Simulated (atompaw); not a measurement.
**Nickel: generating and testing a PAW (atompaw) potential**

Task: generate the file, and judge it by its logarithmic derivatives, its ghosts and its cutoff.

Method: atompaw 4.2.0.5, PBE, scalar-relativistic.

### Step 1. Settings

Typed settings, in words:

| Quantity | Value |
| --- | --- |
| element | nickel (Ni, Z = 28) |
| type | PAW |
| frozen core | [Ne] |
| valence charge | 18 |
| reference configuration | 3s2 3p6 3d8.5 4s1.5 4p0 |
| partial waves | 3s (bound): rc 1.05 bohr; 4s (bound): rc 1.65 bohr; 3p (bound): rc 1.05 bohr; 4p (bound, empty): rc 1.65 bohr; 3d (bound): rc 1.65 bohr; 3d channel at 3.6 Ry: rc 1.65 bohr |
| local potential | vpsmatchnc scheme with l = 3 at 0 Ry, radius 1.40 bohr |
| core correction | smooth core density matched at 1.10 bohr |
| augmentation charge | sinc compensation charge, radius 1.35 bohr; PAW radius 1.65 bohr; waves and projectors: custom polynom2 7 10 vanderbiltortho |

An earlier all-electron run gives the scale for the radii.

All-electron outer shells of the reference configuration (PBE, scalar-relativistic, ld1.x):

```json
{"shell": "2s", "level (eV)": "-978.81", "outermost node (bohr)": "0.07", "outermost maximum (bohr)": "0.21"}
{"shell": "2p", "level (eV)": "-841.69", "outermost node (bohr)": "–", "outermost maximum (bohr)": "0.16"}
{"shell": "3s", "level (eV)": "-108.34", "outermost node (bohr)": "0.30", "outermost maximum (bohr)": "0.64"}
{"shell": "3p", "level (eV)": "-68.74", "outermost node (bohr)": "0.27", "outermost maximum (bohr)": "0.65"}
{"shell": "3d", "level (eV)": "-6.58", "outermost node (bohr)": "–", "outermost maximum (bohr)": "0.63"}
{"shell": "4s", "level (eV)": "-5.04", "outermost node (bohr)": "0.92", "outermost maximum (bohr)": "2.29"}
{"shell": "4p", "level (eV)": "-0.97", "outermost node (bohr)": "1.01", "outermost maximum (bohr)": "3.42"}
```

### Step 2. The generation run

File Ni.input:

```
Ni 28
GGA-PBE scalarrelativistic loggrid 1500 logderivrange -10 5 376
4 4 3 0 0 0
4 0 1.5
4 1 0
3 2 8.5
0 0 0
c
c
v
v
c
v
v
v
2
1.65 1.35 1.40 1.10
n
n
y
3.6
n
custom polynom2 7 10 vanderbiltortho sinc
3 0 vpsmatchnc
1.05
1.65
1.05
1.65
1.65
1.65
PWSCFOUT
UPFDX 0.0125d0 UPFXMIN -7.d0 UPFZMESH 28.d0
END
```

The run is started by

```bash
atompaw < Ni.input > Ni.log
```

The output, the file Ni (summary file):

```text
 Completed calculations for Ni (AE)

 Exchange-correlation type: GGA, Perdew-Burke-Ernzerhof

 Radial integration grid is logarithmic 
 r0 =   2.9784097E-04 h =   8.3395472E-03   n =      1500 rmax =   8.0000000E+01

 Scalar relativistic calculation

 AEatom converged in  38 iterations
   nz     =  28.00
   delta  =       4.080638285584E-17

 All Electron Orbital energies:         
  n  l      occupancy      energy
  1  0      2.0000000E+00 -6.0338753E+02
  2  0      2.0000000E+00 -7.1941217E+01
  3  0      2.0000000E+00 -7.9628542E+00
  4  0      1.5000000E+00 -3.7032185E-01
  2  1      6.0000000E+00 -6.1863219E+01
  3  1      6.0000000E+00 -5.0524536E+00
  4  1      0.0000000E+00 -7.1481137E-02
  3  2      8.5000000E+00 -4.8394024E-01

 Total energy
   Total                    :    -3041.16130389198224

 ---
 Completed calculations for Ni (SC)

 Exchange-correlation type: GGA, Perdew-Burke-Ernzerhof

 Radial integration grid is logarithmic 
 r0 =   2.9784097E-04 h =   8.3395472E-03   n =      1500 rmax =   8.0000000E+01

 Scalar relativistic calculation

 SCatom converged in   3 iterations
   nz     =  28.00
   delta  =       1.846146832622E-18

 Valence Electron Orbital energies:         
  n  l      occupancy      energy
   3  0      2.0000000E+00 -7.9628542E+00
   4  0      1.5000000E+00 -3.7032185E-01
   3  1      6.0000000E+00 -5.0524536E+00
   4  1      0.0000000E+00 -7.1481136E-02
   3  2      8.5000000E+00 -4.8394024E-01

 Total energy
   Total                    :    -3041.16130388920374
   Valence                  :     -428.73011380205526

 PAW parameters: 
       lmax =            2
         rc =    1.6552648040048541     
        irc =         1035
   rc_shape =    1.3549600822060268     
    rc_vloc =    1.4009315310314361     
    rc_core =    1.0999143981657395     
   Vloc: VPS match (norm-conservation) with l= 3;e=   0.0000E+00
   Projector type: improved polynomial pseudization + Vanderbilt ortho.
   Sinc^2 compensation charge shape zeroed at   1.3550E+00

 Number of basis functions     6
 No.   n  nodes  l      Energy         Cp coeff         Occ
  1    3    2    0   -0.7962854E+01  0.1230333E+00  0.2000000E+01
  2    4    3    0   -0.3703218E+00  0.5075046E+01  0.1500000E+01
  3    3    1    1   -0.5052454E+01  0.1778434E+01  0.6000000E+01
  4    4    2    1   -0.7148114E-01 -0.1293938E+02  0.0000000E+00
  5    3    0    2   -0.4839402E+00  0.4270438E+01  0.8500000E+01
  6  999    1    2    0.3600000E+01 -0.2438897E+01  0.0000000E+00

 Eigenvalues of overlap operator (in the basis of projectors):
    1        6.73507230E-01
    2        1.17990260E+00
    3        2.21497298E+00
    4        2.46732918E+02
    5        1.19943488E+04
    6        4.68187963E+06

 Orbital leakage outside PAW augmentation regions
   orb  is_core?  %out_of_sphere
   1 0    T           0.00
   2 0    T           0.00
   3 0    F           0.69
   4 0    F          88.91
   2 1    T           0.00
   3 1    F           1.65
   4 1    F          97.54
   3 2    F          14.67

 Summary of PAW energies
   Total valence energy     :   -428.73047046883221
   Smooth energy            :     23.99432573584351
   One center               :   -452.72479620467573
   Smooth kinetic           :     45.27988830239318
   Vloc energy              :    -30.57393364586212
   Smooth exch-corr         :    -11.77344347170520
   One-center xc            :   -114.92567598103800
```

Wall time 5.3 s (1 thread of Intel Xeon Platinum 8488C, shared host).

Partial waves on a coarse radial grid (AE all-electron, PS pseudo):

| r (bohr) | 3s AE | 3s PS | 4p AE | 4p PS |
| --- | --- | --- | --- | --- |
| 0.063 | 0.0923 | 0.1875 | 0.0558 | -0.0002 |
| 0.127 | -0.5726 | 0.3715 | 0.0872 | -0.0010 |
| 0.190 | -0.6614 | 0.5410 | 0.0632 | -0.0020 |
| 0.254 | -0.3355 | 0.6972 | 0.0104 | -0.0032 |
| 0.317 | 0.1268 | 0.8327 | -0.0456 | -0.0044 |
| 0.381 | 0.5704 | 0.9494 | -0.0933 | -0.0052 |
| 0.444 | 0.9094 | 1.0414 | -0.1261 | -0.0054 |
| 0.508 | 1.1375 | 1.1086 | -0.1443 | -0.0047 |
| 0.571 | 1.2584 | 1.1470 | -0.1490 | -0.0029 |
| 0.635 | 1.2972 | 1.1577 | -0.1428 | 0.0003 |
| 0.698 | 1.2756 | 1.1433 | -0.1283 | 0.0051 |
| 0.762 | 1.2130 | 1.1087 | -0.1076 | 0.0118 |
| 0.825 | 1.1272 | 1.0597 | -0.0832 | 0.0202 |
| 0.888 | 1.0290 | 0.9971 | -0.0562 | 0.0306 |
| 0.952 | 0.9249 | 0.9170 | -0.0273 | 0.0432 |
| 1.015 | 0.8239 | 0.8235 | 0.0018 | 0.0574 |
| 1.079 | 0.7260 | 0.7260 | 0.0313 | 0.0736 |
| 1.142 | 0.6366 | 0.6366 | 0.0598 | 0.0910 |
| 1.206 | 0.5538 | 0.5538 | 0.0881 | 0.1100 |
| 1.269 | 0.4806 | 0.4806 | 0.1149 | 0.1295 |
| 1.333 | 0.4144 | 0.4144 | 0.1411 | 0.1499 |
| 1.396 | 0.3570 | 0.3570 | 0.1656 | 0.1703 |
| 1.460 | 0.3059 | 0.3059 | 0.1893 | 0.1913 |
| 1.523 | 0.2621 | 0.2621 | 0.2113 | 0.2119 |
| 1.587 | 0.2236 | 0.2236 | 0.2325 | 0.2326 |
| 1.650 | 0.1909 | 0.1909 | 0.2521 | 0.2521 |

### Step 3. Scattering by logarithmic derivatives

Taken from the files of the generation run. The phase is arctan(r·u′/u) with u = r·R, unwrapped, with energies in Ry. A pole is an energy at which the radial function vanishes at the test radius. The pseudo phase is shifted by a multiple of π to meet the all-electron one at the reference energy. Levels narrower than the energy grid can be missing from the poles. The last column is the largest difference on the grid between −1 and +1 Ry.

| channel | radius (bohr) | reference (Ry) | poles AE | poles PS | window around the reference with phases within 0.05 rad (Ry) | largest difference near zero (rad) |
| --- | --- | --- | --- | --- | --- | --- |
| s | 1.66 | -0.37 | -7.78 | -7.78 | below 1.8 | 0.012 |
| p | 1.66 | -0.07 | -4.75 | -4.76, 4.02 | below 1.4 | 0.007 |
| d | 1.66 | -0.48 | 0.23 | 0.24 | the whole range | 0.003 |

Phases (rad) along the scan:

| E (Ry) | s AE | s PS | d AE | d PS |
| --- | --- | --- | --- | --- |
| -10.00 | 1.331 | 1.329 | 1.383 | 1.385 |
| -9.52 | 1.312 | 1.309 | 1.379 | 1.381 |
| -9.04 | 1.277 | 1.274 | 1.374 | 1.376 |
| -8.56 | 1.178 | 1.175 | 1.368 | 1.370 |
| -8.08 | -0.715 | -0.718 | 1.362 | 1.365 |
| -7.60 | -1.651 | -1.652 | 1.356 | 1.358 |
| -7.12 | -1.730 | -1.732 | 1.349 | 1.351 |
| -6.64 | -1.764 | -1.766 | 1.341 | 1.343 |
| -6.16 | -1.788 | -1.790 | 1.332 | 1.335 |
| -5.68 | -1.807 | -1.809 | 1.322 | 1.325 |
| -5.20 | -1.825 | -1.827 | 1.311 | 1.313 |
| -4.72 | -1.844 | -1.846 | 1.297 | 1.300 |
| -4.24 | -1.864 | -1.866 | 1.281 | 1.284 |
| -3.76 | -1.886 | -1.888 | 1.261 | 1.264 |
| -3.28 | -1.911 | -1.914 | 1.236 | 1.238 |
| -2.80 | -1.942 | -1.944 | 1.201 | 1.204 |
| -2.32 | -1.978 | -1.980 | 1.150 | 1.153 |
| -1.84 | -2.024 | -2.026 | 1.064 | 1.067 |
| -1.36 | -2.083 | -2.084 | 0.876 | 0.880 |
| -0.88 | -2.163 | -2.163 | 0.227 | 0.230 |
| -0.40 | -2.273 | -2.273 | -1.094 | -1.094 |
| 0.08 | -2.434 | -2.435 | -1.510 | -1.510 |
| 0.56 | -2.675 | -2.681 | -1.661 | -1.659 |
| 1.04 | -3.019 | -3.039 | -1.748 | -1.746 |
| 1.52 | -3.427 | -3.469 | -1.814 | -1.813 |
| 2.00 | -3.788 | -3.843 | -1.876 | -1.875 |
| 2.48 | -4.045 | -4.105 | -1.942 | -1.942 |
| 2.96 | -4.218 | -4.279 | -2.022 | -2.022 |
| 3.44 | -4.335 | -4.399 | -2.128 | -2.127 |
| 3.92 | -4.419 | -4.486 | -2.278 | -2.278 |
| 4.40 | -4.482 | -4.553 | -2.510 | -2.507 |
| 4.88 | -4.530 | -4.608 | -2.868 | -2.856 |

### Step 4. Cutoff and ghost test in a Bessel basis

This step uses the generator's waves and projectors in a separate script. Basis: spherical Bessel functions vanishing at 20 bohr, q² up to the cutoff; potential fixed at the reference.

Even at 400 Ry an occupied level stays 11 mRy from its reference, so no cutoffs are read. The ghost test is not conclusive.

### Step 5. What came out

| quantity | value |
| --- | --- |
| cutoffs | not determined |
| bound ghosts | not determined |
| largest phase difference near zero energy, channels read | 0.012 rad |
| lowest eigenvalue of the overlap (Bessel basis) | 0.598 (s) |
| share of valence orbitals outside the PAW sphere | 3s 1 %, 4s 89 %, 3p 2 %, 4p 98 %, 3d 15 % |
| UPF file | written |

Even at 400 Ry an occupied level stays 11 mRy from its reference, so no cutoffs are read. Ghosts could not be judged. Near zero energy the phases of the channels with partial waves agree within 0.012 rad. These are tests on the free atom; a crystal test is still owed.
